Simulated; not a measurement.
# CsC2: from a guess to a relaxed structure

Where does this trial cell of CsC2 go when cell and atoms are let free?

Method: DFT PBE, scalar-relativistic, plane waves, PAW.

**1. Starting point**

The structure is trigonal, space group R-3m (No. 166). The conventional cell has a = 3.567 Å, b = 3.567 Å, c = 19.065 Å, α = 90.00°, β = 90.00°, γ = 120.00°. Cs (site symmetry -3m) is surrounded by 6 C at 2.60 Å. C (site symmetry 3m) has 3 Cs at 2.60 Å as nearest neighbours.

As a file:

```cif
data_structure
_symmetry_space_group_name_H-M 'R-3m:H'
_symmetry_Int_Tables_number 166
_cell_length_a 3.5667
_cell_length_b 3.5667
_cell_length_c 19.0651
_cell_angle_alpha 90.000
_cell_angle_beta 90.000
_cell_angle_gamma 120.000
_cell_volume 210.04
loop_
_atom_site_label
_atom_site_type_symbol
_atom_site_symmetry_multiplicity
_atom_site_Wyckoff_symbol
_atom_site_fract_x
_atom_site_fract_y
_atom_site_fract_z
_atom_site_occupancy
Cs1 Cs 3 a 0.00000 0.00000 0.00000 1
C1 C 6 c 0.33333 0.66667 0.91667 1
```

A structure generator made this guess: species swapped into a database cell of NbS2 (R-3m, No. 166), with Cs on the Nb sites and C on the S sites. Lengths come from tabulated atomic sizes and are only a guess.

**2. Probe: one point on a coarse mesh**

The input, input.yaml:

```yaml
crystal:
  lattice:
    - [1.78333526, 1.02960909, 6.35502063]
    - [-1.78333526, 1.02960909, 6.35502063]
    - [0.0, -2.05921819, 6.35502063]
  atoms:
    - { symbol: Cs, position: [0.0, 0.0, 0.0] }
    - { symbol: C, position: [0.25, 0.25, 0.25] }
    - { symbol: C, position: [0.75, 0.75, 0.75] }
basis:
  ecutwfc: 420
kpoints:
  mp_grid: { grid: [6, 6, 6] }
hamiltonian:
  xc: pbe
scf:
  occupations: { method: gaussian, width: 0.1 }
  lower_state_search: "off"
output:
  forces: true
  stress: true
  eigenvalues: true
```

On the command line:

```sh
dft run input.yaml --threads 1 --pin off --max-ram 2048MiB --backend cpu --events-out ev --progress --plain --runs-dir out
```

Log, cut to the lines that bear on the results:

```text
Warning: RAYON_NUM_THREADS=1 ignored (pool sized by the plan → 1); use --threads N
[...]
Pseudopotentials: kind: paw
Pseudopotential: Cs, paw, valence charge 9, recommended cutoff 420 eV (normal), Cs.paw
Pseudopotential: C, paw, valence charge 4, recommended cutoff 420 eV (normal), C.paw
Functional definition: PBE
[...]
Crystal: 3 atoms, lattice volume = 70.012 Å³
Basis set: ecut = 420 eV, 1347 PW (Γ), FFT grids on a1−a3, a2−a3, a3, exchange–correlation on 48×48×90 points (8 copies of the dense FFT grid, shifted against one another)
Bands: 13, of which v1, the nominal top of the filled ones, is band 9 counted from 1 (8 counted from 0)
Symmetry: 12 space group operations
[...]
SCF converged after 7 iterations
Free energy (F): -6158.971034 eV
[...]
E sigma→0 (E₀):  -6158.958330 eV
Entropy (-TS):   -0.025408 eV (-8.469 meV/atom)
Fermi energy:    4.315354 eV
[...]
--- Forces (eV/Å), atoms counted from 1 ---
  atom   1  Cs    -0.00000000    -0.00000000    -0.00000000
  atom   2  C      0.00000000     0.00000000    -0.57160751
  atom   3  C      0.00000000    -0.00000000     0.57160751
[...]
--- Stress (GPa, compression-positive) ---
        2.313667       0.000000      -0.000000
        0.000000       2.313667       0.000000
       -0.000000       0.000000       1.707575
  P = ⅓ Tr σ = 2.1116 GPa (21.116 kbar)
--- Band table (eV; the first three rows and the last of 32) ---
  k-point 0: bands = ["-17.6581", "-6.9855", "-4.0525", "-2.7042", "-2.7042", "-0.2190", "3.1802", "4.2509", "4.2509", "5.1437", "5.4959", "5.4959", "10.2213"]
[...]
```

It took 2 s on 1 thread of Arm Neoverse V2, shared host; peak memory 0.31 GiB.

The probe gives pressure 2.1 GPa, largest force 0.57 eV/Å, gap on this mesh none (metal). A cheap, loose relaxation comes first.

**3. Rough relaxation on the coarse mesh**

Edit input.yaml of step 2 so:

```diff
@@ -22 +22,6 @@
   eigenvalues: true
+relax:
+  adjacent_minimum: "off"
+  f_tol: 0.04
+  max_steps: 70
+  cell: { stress_tol: 0.4 }
```

On the command line:

```sh
dft run input.yaml --threads 1 --pin off --max-ram 2048MiB --backend cpu --events-out ev --progress --plain --runs-dir out
```

Log:

```text
Warning: RAYON_NUM_THREADS=1 ignored (pool sized by the plan → 1); use --threads N
basis.fft_grid_basis auto: the FFT boxes are laid along the combinations [[1, 0, -1], [0, 1, -1], [0, 0, 1]] of the cell's own vectors, 3.567, 3.567 and 6.680 Å long. The dense box has 24×24×45 points. Along the cell's own vectors, as sized, it would have 45×45×45, 3.52 times as many. Of the 12 symmetry operations that the crystal satisfies within crystal.symmetry.tolerance (time reversal apart; of a slab, those that keep its plane) the dense box along the cell's own vectors carries 12, and the one as laid loses 8 of those. basis.fft_grid_basis: typed keeps the cell's own vectors: state it where this run's energies or levels are differenced outside the engine with another run's, or held beside a run that keeps those vectors.
Engine: dft, aarch64-unknown-linux-gnu
[... 4 set-up lines as earlier in the session ...]
  parameter kappa = 0.804
  parameter beta = 0.06672455060314922
  exchange = pbe_x(kappa = kappa, mu = beta*pi^2/3)
  correlation = pbe_c(beta = beta)
Crystal: 3 atoms, lattice volume = 70.012 Å³
Basis set: ecut = 420 eV, 1347 PW (Γ), FFT grids on a1−a3, a2−a3, a3, exchange–correlation on 48×48×90 points (8 copies of the dense FFT grid, shifted against one another)
Bands: 13, of which v1, the nominal top of the filled ones, is band 9 counted from 1 (8 counted from 0)
[... 1 set-up line as earlier in the session ...]
Space group: R-3m (ITA 166), of the structure as read, at distance tolerance 4.1e-5 Å
k-points: 32 of 216
Non-local potential: Cs, projectors of the file, l = 0: 3, l = 1: 2, l = 2: 2, l = 3: 2
Non-local potential: C, projectors of the file, l = 0: 2, l = 1: 2, l = 2: 1
PAW form: soft (Blöchl's): semilocal exchange-correlation on the pseudo side does not see the compensation charge
PAW one-centre angular grid: Cs, 194 points (default); XC on 64 Gauss nodes
PAW one-centre angular grid: C, 110 points (default); XC on 64 Gauss nodes
Initial density: superposition of atomic densities (neutral atoms: chi_scale 0, normalization atom), corrected by the library's trained network
Initial wavefunctions: pseudopotential atomic-orbital guess
Functional: x = pbe(κ = 0.804, μ = 0.2195149727645171), c = pbe(β = 0.06672455060314922)
SCF iter   1: F=—  HF=-6159.001385 eV  |F-HF|=—  |Δ(HF+E_count)|=         —  Δρ=1.16e-2  dr2=1.55e-1  ethr=1.77e-3  ⟨swp⟩=5.9  Hψ=2623  notcnv=0
preconditioner: auto → LDOS  [metal: Δε(μ)=0.012 eV  Ē_g=7.719 eV  σ=0.100 eV  W_gap=0.07  n_scr=16 (ndim 8)  ℏωp=17.2 eV  f_vac=0.038  D(μ)=4.53/eV (n_scr^D=42)  β→1.0]
SCF iter   2: F=—  HF=-6158.975826 eV  |F-HF|=—  |Δ(HF+E_count)|=   2.56e-2  Δρ=8.26e-3  dr2=2.82e-2  ethr=9.10e-4  ⟨swp⟩=2.2  Hψ=884  notcnv=0
SCF iter   3: F=—  HF=-6158.971853 eV  |F-HF|=—  |Δ(HF+E_count)|=   3.97e-3  Δρ=1.56e-3  dr2=4.70e-3  ethr=1.66e-4  ⟨swp⟩=2.1  Hψ=548  notcnv=0
SCF iter   4: F=—  HF=-6158.971219 eV  |F-HF|=—  |Δ(HF+E_count)|=   6.34e-4  Δρ=6.41e-4  dr2=7.80e-4  ethr=2.76e-5  ⟨swp⟩=1.9  Hψ=519  notcnv=0
SCF iter   5: F=—  HF=-6158.971043 eV  |F-HF|=—  |Δ(HF+E_count)|=   1.76e-4  Δρ=2.00e-4  dr2=4.04e-5  ethr=4.59e-6  ⟨swp⟩=2.6  Hψ=611  notcnv=0
SCF iter   6: F=—  HF=-6158.971034 eV  |F-HF|=—  |Δ(HF+E_count)|=   8.83e-6  Δρ=4.82e-5  dr2=1.00e-6  ethr=2.37e-7  ⟨swp⟩=2.6  Hψ=633  notcnv=0
SCF iter   7: F=-6158.971034 eV  HF=-6158.971034 eV  |F-HF|=1.34e-8  |Δ(HF+E_count)|=   1.98e-7  Δρ=1.21e-5  dr2=7.20e-8  ethr=5.88e-10  ⟨swp⟩=6.4  Hψ=2151  notcnv=0
SCF 1 converged in 7 iterations: F = -6158.971034 eV  dr2 = 7.20e-8
relax step   1: F+E_penalty+E_count = -6158.97103434 eV  Δ(F+E_penalty+E_count) = +0.000e0 eV  max|allowed force component| = 5.716e-1 eV/Å  Δτ_max = 0.0000 Å  P = +2.112 GPa  Ω = 70.012 Å³  (7 SCF iters, dr2 threshold 1.00e-7 eV, accepted)
Crystal: 3 atoms, lattice volume = 70.572 Å³
Initial density: handed on by an earlier stage of this run
Initial wavefunctions: those handed on with the density
iter 1 solved again at ethr=9.22e-4 eV; its pass at ethr=3.10e-3 eV (dr2=1.57e-1 eV) is discarded
SCF iter   1: F=—  HF=-6159.209532 eV  |F-HF|=—  |Δ(HF+E_count)|=         —  Δρ=1.34e-2  dr2=1.70e-1  ethr=9.22e-4  ⟨swp⟩=1.0  Hψ=3092  notcnv=0
eigensolver tolerance schedule calibrated: the retry pair's looser diagonalisation under-reported the residual by θ = 0.08 (0.15/decade); ethr = c·dr2/N_el runs at the constant in force after the calibration composes with the one it found (an armed cap, an earlier calibration), c = 4.7e-2
preconditioner: auto → Kerker (q_TF=auto, 2.152 Å⁻¹)  [metal: Δε(μ)=0.021 eV  Ē_g=7.635 eV  σ=0.100 eV  W_gap=0.12  n_scr=16 (ndim 8)  ℏωp=17.1 eV  f_vac=0.009  D(μ)=4.42/eV (n_scr^D=42)]
SCF iter   2: F=—  HF=-6159.178627 eV  |F-HF|=—  |Δ(HF+E_count)|=   3.09e-2  Δρ=6.18e-3  dr2=4.22e-2  ethr=4.71e-4  ⟨swp⟩=2.3  Hψ=599  notcnv=0
SCF iter   3: F=—  HF=-6159.169603 eV  |F-HF|=—  |Δ(HF+E_count)|=   9.02e-3  Δρ=9.88e-4  dr2=1.14e-3  ethr=1.17e-4  ⟨swp⟩=2.3  Hψ=658  notcnv=0
SCF iter   4: F=—  HF=-6159.169461 eV  |F-HF|=—  |Δ(HF+E_count)|=   1.43e-4  Δρ=1.71e-4  dr2=3.82e-5  ethr=3.15e-6  ⟨swp⟩=2.2  Hψ=846  notcnv=0
SCF iter   5: F=—  HF=-6159.169462 eV  |F-HF|=—  |Δ(HF+E_count)|=   1.43e-6  Δρ=5.19e-5  dr2=8.49e-6  ethr=1.06e-7  ⟨swp⟩=3.0  Hψ=713  notcnv=0
SCF iter   6: F=—  HF=-6159.169462 eV  |F-HF|=—  |Δ(HF+E_count)|=   1.26e-7  Δρ=2.18e-5  dr2=1.03e-6  ethr=2.35e-8  ⟨swp⟩=2.8  Hψ=645  notcnv=0
SCF iter   7: F=-6159.169463 eV  HF=-6159.169463 eV  |F-HF|=4.24e-8  |Δ(HF+E_count)|=   5.90e-7  Δρ=5.86e-6  dr2=5.82e-8  ethr=8.32e-10  ⟨swp⟩=5.4  Hψ=1983  notcnv=0
SCF 2 converged in 7 iterations: F = -6159.169463 eV  dr2 = 5.82e-8
relax step   2: F+E_penalty+E_count = -6159.16946305 eV  Δ(F+E_penalty+E_count) = -1.984e-1 eV  max|allowed force component| = 5.214e-1 eV/Å  Δτ_max = 0.1948 Å  P = +0.087 GPa  Ω = 70.572 Å³  energy of the carried Pulay correction = -4.558e-4 eV  (7 SCF iters, dr2 threshold 3.00e-7 eV, accepted)
Crystal: 3 atoms, lattice volume = 70.364 Å³
Basis set: ecut = 420 eV, 1371 PW (Γ), FFT grids on a1−a3, a2−a3, a3, exchange–correlation on 48×48×90 points (8 copies of the dense FFT grid, shifted against one another)
iter 1 solved again at ethr=7.04e-4 eV; its pass at ethr=3.10e-3 eV (dr2=1.20e-1 eV) is discarded
SCF iter   1: F=—  HF=-6159.651951 eV  |F-HF|=—  |Δ(HF+E_count)|=         —  Δρ=1.51e-2  dr2=1.22e-1  ethr=7.04e-4  ⟨swp⟩=1.0  Hψ=3005  notcnv=0
preconditioner: auto → Kerker (q_TF=auto, 2.153 Å⁻¹)  [metal: Δε(μ)=0.002 eV  Ē_g=7.547 eV  σ=0.100 eV  W_gap=0.01  n_scr=16 (ndim 8)  ℏωp=17.1 eV  f_vac=0.000  D(μ)=4.71/eV (n_scr^D=48)]
SCF iter   2: F=—  HF=-6159.631010 eV  |F-HF|=—  |Δ(HF+E_count)|=   2.09e-2  Δρ=7.13e-3  dr2=2.85e-2  ethr=7.04e-4  ⟨swp⟩=1.7  Hψ=440  notcnv=0
SCF iter   3: F=—  HF=-6159.627334 eV  |F-HF|=—  |Δ(HF+E_count)|=   3.68e-3  Δρ=1.12e-3  dr2=1.93e-3  ethr=1.68e-4  ⟨swp⟩=2.4  Hψ=611  notcnv=0
SCF iter   4: F=—  HF=-6159.627538 eV  |F-HF|=—  |Δ(HF+E_count)|=   2.04e-4  Δρ=2.57e-4  dr2=3.11e-4  ethr=1.13e-5  ⟨swp⟩=2.1  Hψ=704  notcnv=0
SCF iter   5: F=—  HF=-6159.627498 eV  |F-HF|=—  |Δ(HF+E_count)|=   4.02e-5  Δρ=1.02e-4  dr2=2.53e-5  ethr=1.83e-6  ⟨swp⟩=2.0  Hψ=495  notcnv=0
SCF iter   6: F=—  HF=-6159.627506 eV  |F-HF|=—  |Δ(HF+E_count)|=   8.58e-6  Δρ=2.85e-5  dr2=7.40e-7  ethr=1.49e-7  ⟨swp⟩=2.9  Hψ=682  notcnv=0
SCF iter   7: F=-6159.627507 eV  HF=-6159.627507 eV  |F-HF|=6.90e-8  |Δ(HF+E_count)|=   4.63e-7  Δρ=7.43e-6  dr2=6.92e-8  ethr=1.76e-9  ⟨swp⟩=5.2  Hψ=1957  notcnv=0
SCF 3 converged in 7 iterations: F = -6159.627507 eV  dr2 = 6.92e-8
relax step   3: F+E_penalty+E_count = -6159.62750681 eV  Δ(F+E_penalty+E_count) = -4.580e-1 eV  max|allowed force component| = 1.862e0 eV/Å  Δτ_max = 0.1953 Å  P = -1.047 GPa  Ω = 70.364 Å³  energy of the carried Pulay correction = -2.868e-4 eV  (7 SCF iters, dr2 threshold 3.00e-7 eV, accepted)
[... from here on, the SCF cycles and remarks between the steps are left out ...]
relax step   4: F+E_penalty+E_count = -6160.71589654 eV  Δ(F+E_penalty+E_count) = -1.088e0 eV  max|allowed force component| = 3.377e0 eV/Å  Δτ_max = 0.1944 Å  P = -3.252 GPa  Ω = 69.884 Å³  energy of the carried Pulay correction = +1.046e-4 eV  (7 SCF iters, dr2 threshold 3.00e-7 eV, accepted)
relax step   5: F+E_penalty+E_count = -6162.04404261 eV  Δ(F+E_penalty+E_count) = -1.328e0 eV  max|allowed force component| = 3.279e0 eV/Å  Δτ_max = 0.1950 Å  P = -6.346 GPa  Ω = 69.099 Å³  energy of the carried Pulay correction = +7.515e-4 eV  (7 SCF iters, dr2 threshold 3.00e-7 eV, accepted)
relax step   6: F+E_penalty+E_count = -6163.37045022 eV  Δ(F+E_penalty+E_count) = -1.326e0 eV  max|allowed force component| = 3.303e0 eV/Å  Δτ_max = 0.1904 Å  P = -9.497 GPa  Ω = 66.868 Å³  energy of the carried Pulay correction = +2.631e-3 eV  (7 SCF iters, dr2 threshold 3.00e-7 eV, accepted)
relax step   7: F+E_penalty+E_count = -6164.66801315 eV  Δ(F+E_penalty+E_count) = -1.298e0 eV  max|allowed force component| = 2.306e0 eV/Å  Δτ_max = 0.1960 Å  P = -11.927 GPa  Ω = 64.058 Å³  energy of the carried Pulay correction = +5.087e-3 eV  (7 SCF iters, dr2 threshold 3.00e-7 eV, accepted)
relax step   8: F+E_penalty+E_count = -6165.59805413 eV  Δ(F+E_penalty+E_count) = -9.300e-1 eV  max|allowed force component| = 1.987e-1 eV/Å  Δτ_max = 0.1950 Å  P = -13.436 GPa  Ω = 58.621 Å³  energy of the carried Pulay correction = +1.014e-2 eV  (7 SCF iters, dr2 threshold 3.00e-7 eV, accepted)
relax step   9: F+E_penalty+E_count = -6166.38312555 eV  Δ(F+E_penalty+E_count) = -7.851e-1 eV  max|allowed force component| = 6.420e-2 eV/Å  Δτ_max = 0.0464 Å  P = -13.604 GPa  Ω = 53.069 Å³  energy of the carried Pulay correction = +1.577e-2 eV  (7 SCF iters, dr2 threshold 3.00e-7 eV, accepted)
relax step  10: F+E_penalty+E_count = -6167.08621370 eV  Δ(F+E_penalty+E_count) = -7.031e-1 eV  max|allowed force component| = 1.462e-1 eV/Å  Δτ_max = 0.0332 Å  P = -11.145 GPa  Ω = 47.700 Å³  energy of the carried Pulay correction = +2.172e-2 eV  (8 SCF iters, dr2 threshold 3.00e-7 eV, accepted)
relax step  11: F+E_penalty+E_count = -6167.44492564 eV  Δ(F+E_penalty+E_count) = -3.587e-1 eV  max|allowed force component| = 3.152e-1 eV/Å  Δτ_max = 0.0407 Å  P = +1.338 GPa  Ω = 42.771 Å³  energy of the carried Pulay correction = +2.768e-2 eV  (8 SCF iters, dr2 threshold 3.00e-7 eV, accepted)
relax step  12: F+E_penalty+E_count = -6167.45816966 eV  Δ(F+E_penalty+E_count) = -1.324e-2 eV  max|allowed force component| = 1.767e-1 eV/Å  Δτ_max = 0.0538 Å  P = +0.120 GPa  Ω = 44.024 Å³  energy of the carried Pulay correction = +2.612e-2 eV  (6 SCF iters, dr2 threshold 3.00e-7 eV, accepted)
relax step  13: F+E_penalty+E_count = -6167.46211538 eV  Δ(F+E_penalty+E_count) = -3.946e-3 eV  max|allowed force component| = 2.955e-2 eV/Å  Δτ_max = 0.0199 Å  P = -0.310 GPa  Ω = 43.883 Å³  energy of the carried Pulay correction = +2.629e-2 eV  (6 SCF iters, dr2 threshold 3.00e-7 eV, accepted)
relax step  14: F+E_penalty+E_count = -6167.46241264 eV  Δ(F+E_penalty+E_count) = -2.973e-4 eV  max|allowed force component| = 1.852e-3 eV/Å  Δτ_max = 0.0028 Å  P = +0.008 GPa  Ω = 43.802 Å³  energy of the carried Pulay correction = +2.639e-2 eV  (6 SCF iters, dr2 threshold 3.00e-7 eV, accepted)
Basis set: ecut = 420 eV, 865 PW (Γ), FFT grids on a1−a3, a2−a3, a3, exchange–correlation on 40×40×90 points (8 copies of the dense FFT grid, shifted against one another)
Initial wavefunctions: pseudopotential atomic-orbital guess (no wavefunctions were taken with the density)
iter 1 solved again at ethr=2.76e-6 eV; its pass at ethr=3.10e-3 eV (dr2=4.69e-4 eV) is discarded
SCF iter   1: F=—  HF=-6167.456015 eV  |F-HF|=—  |Δ(HF+E_count)|=         —  Δρ=5.05e-4  dr2=1.72e-5  ethr=2.76e-6  ⟨swp⟩=2.5  Hψ=3817  notcnv=0
preconditioner: auto → none  [metal: Δε(μ)=0.040 eV  Ē_g=12.206 eV  σ=0.100 eV  W_gap=0.22  n_scr=4 (ndim 8)  ℏωp=21.7 eV  f_vac=0.000  D(μ)=1.90/eV (n_scr^D=16)]
SCF iter   2: F=—  HF=-6167.456051 eV  |F-HF|=—  |Δ(HF+E_count)|=   3.62e-5  Δρ=2.53e-4  dr2=3.38e-6  ethr=1.01e-7  ⟨swp⟩=2.4  Hψ=667  notcnv=0
SCF iter   3: F=—  HF=-6167.456068 eV  |F-HF|=—  |Δ(HF+E_count)|=   1.70e-5  Δρ=4.74e-5  dr2=1.82e-6  ethr=1.99e-8  ⟨swp⟩=2.0  Hψ=639  notcnv=0
SCF iter   4: F=—  HF=-6167.456068 eV  |F-HF|=—  |Δ(HF+E_count)|=   1.63e-7  Δρ=1.20e-5  dr2=4.05e-8  ethr=1.07e-8  ⟨swp⟩=1.0  Hψ=425  notcnv=0
iter 5 did not close the SCF: its close was put off for the readings that it lacked (scf_convergence_deferred on its scf_iter line)
SCF iter   5: F=-6167.456068 eV  HF=-6167.456068 eV  |F-HF|=8.19e-12  |Δ(HF+E_count)|=   2.25e-8  Δρ=1.23e-6  dr2=4.35e-10  ethr=2.39e-10  ⟨swp⟩=2.6  Hψ=660  notcnv=0
SCF iter   6: F=-6167.456068 eV  HF=-6167.456068 eV  |F-HF|=6.37e-12  |Δ(HF+E_count)|=  2.49e-10  Δρ=1.44e-7  dr2=3.84e-12  ethr=2.56e-12  ⟨swp⟩=2.3  Hψ=1454  notcnv=0
SCF 15 converged in 6 iterations: F = -6167.456068 eV  dr2 = 3.84e-12
relax step  15: F+E_penalty+E_count = -6167.45606784 eV  Δ(F+E_penalty+E_count) = +6.345e-3 eV  max|allowed force component| = 2.450e-3 eV/Å  Δτ_max = 0.0000 Å  P = -0.180 GPa  Ω = 43.802 Å³  stress off target by 1.97e-1 GPa  SCF on the basis re-selected at this cell (its energy is not comparable with the rows above)  (6 SCF iters)
basis re-selected at this cell: Δ(F+E_penalty+E_count) = +6.345e-3 eV, ΔP = -0.188 GPa vs the last step (what re-selecting the basis moved, of the pressure what is left beyond the Pulay correction that the steps carried, after the strain that the cell walked since its last selection, with what the two solves' SCF thresholds leave and, on support functions, any second-order correction that the steps lacked; it is no measure of the basis error at this ecutwfc). The dense FFT grid was sized anew with the basis: this SCF ran on 20×20×45 points, the steps before it on 24×24×45, so part of this shift can come from that change (see relax.cell in the input reference). This SCF's stress stands 1.97e-1 GPa from its target on what of the cell is left free (relax.cell.stress_tol is 4.00e-1 GPa) and its largest allowed force component is 2.45e-3 eV/Å (relax.f_tol is 4.00e-2 eV/Å): within both
SCF converged after 6 iterations
Free energy (F): -6167.456068 eV
Harris-Foulkes:  -6167.456068 eV  (|F-HF|=6.37e-12)
Internal energy: -6167.446540 eV  (E = F + TS)
E sigma→0 (E₀):  -6167.451304 eV
Entropy (-TS):   -0.009528 eV (-3.176 meV/atom)
Fermi energy:    12.117923 eV
--- Per-component energies (eV) ---
  E_band       = 26.610351
  E_kinetic    = 317.434878
  E_local      = -265.910343  (includes V_loc(G=0)·N_el)
  E_nonlocal   = 81.649936
  E_hartree    = 85.724316
  E_xc         = -270.460187
  E_vxc        = -245.992390  (∫ρ·V_xc dr)
  E_paw        = -5263.827496  (= ΣΔE_a)
  E_vpaw       = -32.020365  (= ΣTr[D̂ρ^β])
  E_aug_tail   = 0.000010  (compensation charges beyond the density's cutoff)
  E_ewald      = -852.057653
  E_smearing   = -0.009528  (= −TS)
  E_closure    = 0.000000  (closes the sum)
  Σ components = -6167.456068   (vs F -6167.456068, Δ=0.00e0)
--- Forces (eV/Å), atoms counted from 1 ---
  atom   1  Cs     0.00000000    -0.00000000    -0.00000000
  atom   2  C      0.00000000    -0.00000000     0.00244995
  atom   3  C     -0.00000000     0.00000000    -0.00244995
  max |Σ_I F_I| component: 8.67e-19 eV/Å
--- Stress (GPa, compression-positive) ---
       -0.196522       0.000000       0.000000
        0.000000      -0.196522      -0.000000
        0.000000      -0.000000      -0.148279
  P = ⅓ Tr σ = -0.1804 GPa (-1.804 kbar)
--- Band table (eV; the first three rows and the last of 32) ---
  k-point 0: bands = ["-13.9341", "-4.6328", "-0.4287", "6.1568", "6.1568", "7.1052", "8.5863", "8.5863", "14.2915", "14.5022", "15.9828", "16.8582", "16.8582"]
  k-point 1: bands = ["-13.4113", "-4.1586", "0.0876", "3.2345", "5.3349", "6.4539", "7.5038", "7.8898", "14.3880", "14.9028", "15.2360", "16.2932", "17.5397"]
  k-point 2: bands = ["-12.0455", "-2.7842", "-1.1054", "1.3529", "3.1164", "4.0641", "6.8524", "8.5402", "12.4834", "12.8734", "14.5867", "15.6872", "16.8785"]
  k-point 31: bands = ["-13.9291", "-4.8442", "0.3718", "5.5633", "6.1469", "6.1469", "8.6068", "8.6068", "14.3259", "16.2113", "16.7060", "16.7060", "16.9041"]
--- Relaxed structure (14 steps of the walk, 14 accepted, 1 SCFs on fresh bases) ---
  F+E_penalty+E_count = -6167.45606784 eV   max|allowed force component| = 2.450e-3 eV/Å   (the final SCF, on the basis selected at the relaxed cell)
  cell:  # Å, volume = 43.8016 Å³
    - [1.4546393787463325, 0.8398364353258387, 5.975703116746798]
    - [-1.4546393787463325, 0.8398364353258387, 5.975703116746798]
    - [-1.2463138938514026e-33, -1.6796728753532382, 5.975703116086032]
  atoms:
    - { symbol: Cs, position: [-9.098965884855768e-19, -9.098965884855766e-19, -9.098965864070117e-19] }
    - { symbol: C, position: [0.17038478969764587, 0.17038478969764587, 0.1703847896976458] }
    - { symbol: C, position: [0.8296152103023543, 0.8296152103023543, 0.8296152103023543] }
```

It took 30 s on 1 thread of Arm Neoverse V2, shared host; peak memory 0.33 GiB.

Relaxation path:

```
step  energy from step 1 (eV/cell)  largest force component (eV/Å)  pressure (GPa)  volume (Å³)
   1                        0.0000                          0.5716            2.11        70.01
   2                       -0.1984                          0.5214            0.09        70.57
   3                       -0.6565                          1.8621           -1.05        70.36
   4                       -1.7449                          3.3769           -3.25        69.88
   5                       -3.0730                          3.2793           -6.35        69.10
   6                       -4.3994                          3.3025           -9.50        66.87
   7                       -5.6970                          2.3061          -11.93        64.06
   8                       -6.6270                          0.1987          -13.44        58.62
   9                       -7.4121                          0.0642          -13.60        53.07
  10                       -8.1152                          0.1462          -11.14        47.70
  11                       -8.4739                          0.3152            1.34        42.77
  12                       -8.4871                          0.1767            0.12        44.02
  13                       -8.4911                          0.0296           -0.31        43.88
  14                       -8.4914                          0.0019            0.01        43.80
  15                       -8.4850                          0.0024           -0.18        43.80
```

Step 1 is the start. Step 15 repeats the geometry before it on a plane-wave basis chosen anew for that cell, so its energy need not be comparable with the rows above.

Lengths and angles in the start's conventional setting:

|  | before | after | change |
| --- | --- | --- | --- |
| a (Å) | 3.567 | 2.909 | -18.4 % |
| b (Å) | 3.567 | 2.909 | -18.4 % |
| c (Å) | 19.065 | 17.927 | -6.0 % |
| volume (Å³/atom) | 23.34 | 14.60 | -37.4 % |
| shortest distance (Å) | 2.601 | 1.685 | -35.2 % |
| space group (0.01 Å) | R-3m | R-3m | same |

The run keeps the 12 symmetry operations of the start, so it could not have lowered the symmetry.

(Continued in part 2 of 3.)
